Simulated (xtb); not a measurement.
# CH5ClGeP− (SMILES [CH3][Ge-]([PH2])[Cl]): GFN1-xTB

What is the vertical ionisation energy of CH5ClGeP− at GFN1-xTB? 

The calculation is run with xtb 6.7.1.

5 further runs of the same task are left out: 5 set aside as unsound or not needed.

## Step 1: The molecule

CH5ClGeP−: 9 atoms, total charge -1, spin state singlet. As SMILES, `[CH3][Ge-]([PH2])[Cl]`. Geometry: a GFN2-xTB relaxation, a rough one for these elements and not checked as a minimum. This is one conformer, not always the lowest.

Bond lengths: C1–Ge2 2.067 Å, Ge2–P3 2.440 Å, Ge2–Cl4 2.293 Å, C1–H5 1.092 Å, C1–H6 1.092 Å, C1–H7 1.087 Å, P3–H8 1.381 Å, P3–H9 1.382 Å. Some angles: C1–Ge2–P3 93.0°, C1–Ge2–Cl4 94.8°, P3–Ge2–Cl4 98.3°, Ge2–C1–H5 111.2°, Ge2–C1–H6 110.3°, Ge2–C1–H7 111.9°, Ge2–P3–H8 92.8°, Ge2–P3–H9 90.1°, H5–C1–H6 107.6°, H5–C1–H7 107.9°.

## Step 2: Energy and gradient at GFN1-xTB

File struc.xyz:

```xyz
9

C     -0.36264000     1.29348000    -0.55502000
Ge    -0.94728000    -0.63675000    -0.10022000
P      1.13753000    -1.12800000     1.06758000
Cl    -0.38832000    -1.49452000    -2.15165000
H     -1.08522000     1.77929000    -1.21386000
H     -0.29110000     1.89265000     0.35493000
H      0.60697000     1.31858000    -1.04678000
H      0.72558000    -2.40161000     1.40612000
H      0.60448000    -0.62312000     2.23891000
```

On the command line:

```sh
xtb --grad -c -1 --gfn1 --parallel 1 -- struc.xyz > run.log 2> xtb.err
```

The log of the run:

```text
* xtb version 6.7.1
   ID    Z sym.   atoms
    1    6 C      1
    2   32 Ge     2
    3   15 P      3
    4   17 Cl     4
    5    1 H      5-9

           -------------------------------------------------
          |                Calculation Setup                |
           -------------------------------------------------

          program call               : xtb --grad -c -1 --gfn1 --parallel 1 -- struc.xyz
          coordinate file            : struc.xyz
          omp threads                :                     1

########################################################################
[WARNING] Please study the warnings concerning your input carefully
-1- prog_main_parseArguments: The use of '--gfn1' is discouraged, please use '--gfn 1' next time
########################################################################

           -------------------------------------------------
          |                 G F N 1 - x T B                 |
           -------------------------------------------------

      * Hamiltonian:
        H0-scaling (s, p, d)           1.850000    2.250000    2.000000
        zeta-weighting                 0.000000
      * Dispersion:
        s8                             2.400000
        a1                             0.630000
        a2                             5.000000
        s9                             0.000000
      * Repulsion:
        kExp                           1.500000
        rExp                           1.000000
      * Coulomb:
        alpha                          2.000000
        third order                    atomic
        anisotropic                    false
      * Halogen bond correction:
        rad-scale                      1.300000
        damping                        0.440000

          ...................................................
          :                      SETUP                      :
          :.................................................:
          :  # basis functions                  44          :
          :  # atomic orbitals                  41          :
          :  # shells                           21          :
          :  # electrons                        26          :
          :  # halogen bonds                     1          :
          :  max. iterations                   250          :
          :  Hamiltonian                  GFN1-xTB          :
          :  restarted?                      false          :
          :  GBSA solvation                  false          :
          :  PC potential                    false          :
          :  electronic temp.          300.0000000     K    :
          :  accuracy                    1.0000000          :
          :  -> integral cutoff          0.2500000E+02      :
          :  -> integral neglect         0.1000000E-07      :
          :  -> SCF convergence          0.1000000E-05 Eh   :
          :  -> wf. convergence          0.2000000E-04 e    :
          :  Broyden damping             0.4000000          :
          :  net charge                         -1          :
          :  unpaired electrons                  0          :
          ...................................................

 iter      E             dE          RMSdq      gap      omega  full diag
   1    -13.6123737 -0.136124E+02  0.600E+00    3.84       0.0  T
   2    -13.6591666 -0.467929E-01  0.382E+00    4.01       1.0  T
   3    -13.6755292 -0.163625E-01  0.255E+00    4.14       1.0  T
   4    -13.7143585 -0.388294E-01  0.665E-01    4.42       1.0  T
   5    -13.7199671 -0.560858E-02  0.104E-01    4.40       1.0  T
   6    -13.7199999 -0.328121E-04  0.345E-02    4.39       1.0  T
   7    -13.7199996  0.322611E-06  0.188E-02    4.39       1.8  T
   8    -13.7200017 -0.211291E-05  0.314E-03    4.39      10.6  T
   9    -13.7200017 -0.976733E-08  0.134E-03    4.39      24.8  T
  10    -13.7200017 -0.264017E-08  0.258E-04    4.39     129.1  T
  11    -13.7200017 -0.392152E-09  0.141E-04    4.39     236.9  T
  12    -13.7200017 -0.134747E-09  0.102E-05    4.39    3277.8  T

   *** convergence criteria satisfied after 12 iterations ***

         #    Occupation            Energy/Eh            Energy/eV
      -------------------------------------------------------------
         1        2.0000           -0.6885231             -18.7357
       ...           ...                  ...                  ...
         7        2.0000           -0.3212745              -8.7423
         8        2.0000           -0.2998314              -8.1588
         9        2.0000           -0.2981231              -8.1123
        10        2.0000           -0.2818569              -7.6697
        11        2.0000           -0.2754032              -7.4941
        12        2.0000           -0.2263477              -6.1592
        13        2.0000           -0.1806573              -4.9159 (HOMO)
        14                         -0.0193443              -0.5264 (LUMO)
        15                         -0.0090154              -0.2453
        16                          0.0064966               0.1768
        17                          0.0467853               1.2731
        18                          0.0510965               1.3904
       ...                                ...                  ...
        41                          1.4459664              39.3467
      -------------------------------------------------------------
                  HL-Gap            0.1613129 Eh            4.3895 eV
             Fermi-level           -0.1000008 Eh           -2.7212 eV

 SCC (total)                   0 d,  0 h,  0 min,  0.008 sec
 SCC setup                      ...        0 min,  0.000 sec (  0.710%)
 Dispersion                     ...        0 min,  0.000 sec (  0.289%)
 classical contributions        ...        0 min,  0.000 sec (  0.152%)
 integral evaluation            ...        0 min,  0.002 sec ( 26.246%)
 iterations                     ...        0 min,  0.002 sec ( 29.971%)
 molecular gradient             ...        0 min,  0.003 sec ( 41.712%)
 printout                       ...        0 min,  0.000 sec (  0.854%)

         :::::::::::::::::::::::::::::::::::::::::::::::::::::
         ::                     SUMMARY                     ::
         :::::::::::::::::::::::::::::::::::::::::::::::::::::
         :: total energy             -13.646567220606 Eh    ::
         :: gradient norm              0.038051255074 Eh/a0 ::
         :: HOMO-LUMO gap              4.389548233076 eV    ::
         ::.................................................::
         :: SCC energy               -13.720001744512 Eh    ::
         :: -> electrostatic           0.086281608448 Eh    ::
         :: repulsion energy           0.077180583385 Eh    ::
         :: dispersion energy         -0.003746059479 Eh    ::
         :: halogen bond corr.         0.000000000000 Eh    ::
         :: add. restraining           0.000000000000 Eh    ::
         :: total charge              -1.000000000000 e     ::
         :::::::::::::::::::::::::::::::::::::::::::::::::::::

           -------------------------------------------------
          |                Property Printout                |
           -------------------------------------------------

    * Orbital Energies and Occupations

         #    Occupation            Energy/Eh            Energy/eV
      -------------------------------------------------------------
         1        2.0000           -0.6885231             -18.7357
         2        2.0000           -0.5454466             -14.8424
         3        2.0000           -0.4338195             -11.8048
         4        2.0000           -0.3565091              -9.7011
         5        2.0000           -0.3320589              -9.0358
         6        2.0000           -0.3292458              -8.9592
         7        2.0000           -0.3212745              -8.7423
         8        2.0000           -0.2998314              -8.1588
         9        2.0000           -0.2981231              -8.1123
        10        2.0000           -0.2818569              -7.6697
        11        2.0000           -0.2754032              -7.4941
        12        2.0000           -0.2263477              -6.1592
        13        2.0000           -0.1806573              -4.9159 (HOMO)
        14                         -0.0193443              -0.5264 (LUMO)
        15                         -0.0090154              -0.2453
        16                          0.0064966               0.1768
        17                          0.0467853               1.2731
        18                          0.0510965               1.3904
        19                          0.0708489               1.9279
        20                          0.0780868               2.1249
        21                          0.0875676               2.3828
        22                          0.1039628               2.8290
        23                          0.1643441               4.4720
        24                          0.1660057               4.5172
       ...                                ...                  ...
        41                          1.4459664              39.3467
      -------------------------------------------------------------
                  HL-Gap            0.1613129 Eh            4.3895 eV
             Fermi-level           -0.1000008 Eh           -2.7212 eV

  Mulliken/CM5 charges         n(s)   n(p)   n(d)
     1C    -0.17145 -0.30560   1.039  3.133  0.000
     2Ge   -0.22025 -0.23945   1.663  2.304  0.254
     3P    -0.07638 -0.26745   1.794  3.214  0.069
     4Cl   -0.42633 -0.41745   1.953  5.476 -0.003
     5H    -0.01394  0.03753   1.014  0.000  0.000
     6H    -0.01796  0.03392   1.018  0.000  0.000
     7H     0.00120  0.05413   0.999  0.000  0.000
     8H    -0.03618  0.05346   1.036  0.000  0.000
     9H    -0.03871  0.05090   1.039  0.000  0.000

Wiberg/Mayer (AO) data.
largest (>0.10) Wiberg bond orders for each atom

 ---------------------------------------------------------------------------
     #   Z sym  total        # sym  WBO       # sym  WBO       # sym  WBO
 ---------------------------------------------------------------------------
     1   6 C    3.950 --     5 H    0.988     6 H    0.988     7 H    0.984
                             2 Ge   0.963
     2  32 Ge   3.112 --     3 P    1.138     1 C    0.963     4 Cl   0.936
     3  15 P    3.144 --     2 Ge   1.138     8 H    0.984     9 H    0.984
     4  17 Cl   0.976 --     2 Ge   0.936
     5   1 H    1.016 --     1 C    0.988
     6   1 H    1.012 --     1 C    0.988
     7   1 H    1.010 --     1 C    0.984
     8   1 H    1.015 --     3 P    0.984
     9   1 H    1.014 --     3 P    0.984
 ---------------------------------------------------------------------------

Topologies differ in total number of bonds
Writing topology from bond orders to xtbtopo.mol

 dipole moment from electron density (au)
     X       Y       Z
   0.9717   1.8590   1.6818  total (Debye):    6.834

           -------------------------------------------------
          | TOTAL ENERGY              -13.646567220606 Eh   |
          | GRADIENT NORM               0.038051255074 Eh/α |
          | HOMO-LUMO GAP               4.389548233076 eV   |
           -------------------------------------------------

------------------------------------------------------------------------
------------------------------------------------------------------------
 total:
 * wall-time:     0 d,  0 h,  0 min,  0.012 sec
 *  cpu-time:     0 d,  0 h,  0 min,  0.012 sec
 * ratio c/w:     0.999 speedup
 SCF:
 * wall-time:     0 d,  0 h,  0 min,  0.008 sec
 *  cpu-time:     0 d,  0 h,  0 min,  0.008 sec
 * ratio c/w:     0.999 speedup
```

Standard error:

```text
normal termination of xtb
```

Wall time 0.029 s (1 thread of Intel Xeon 6975P-C (Granite Rapids), shared host).

[end of part 1 of 2]
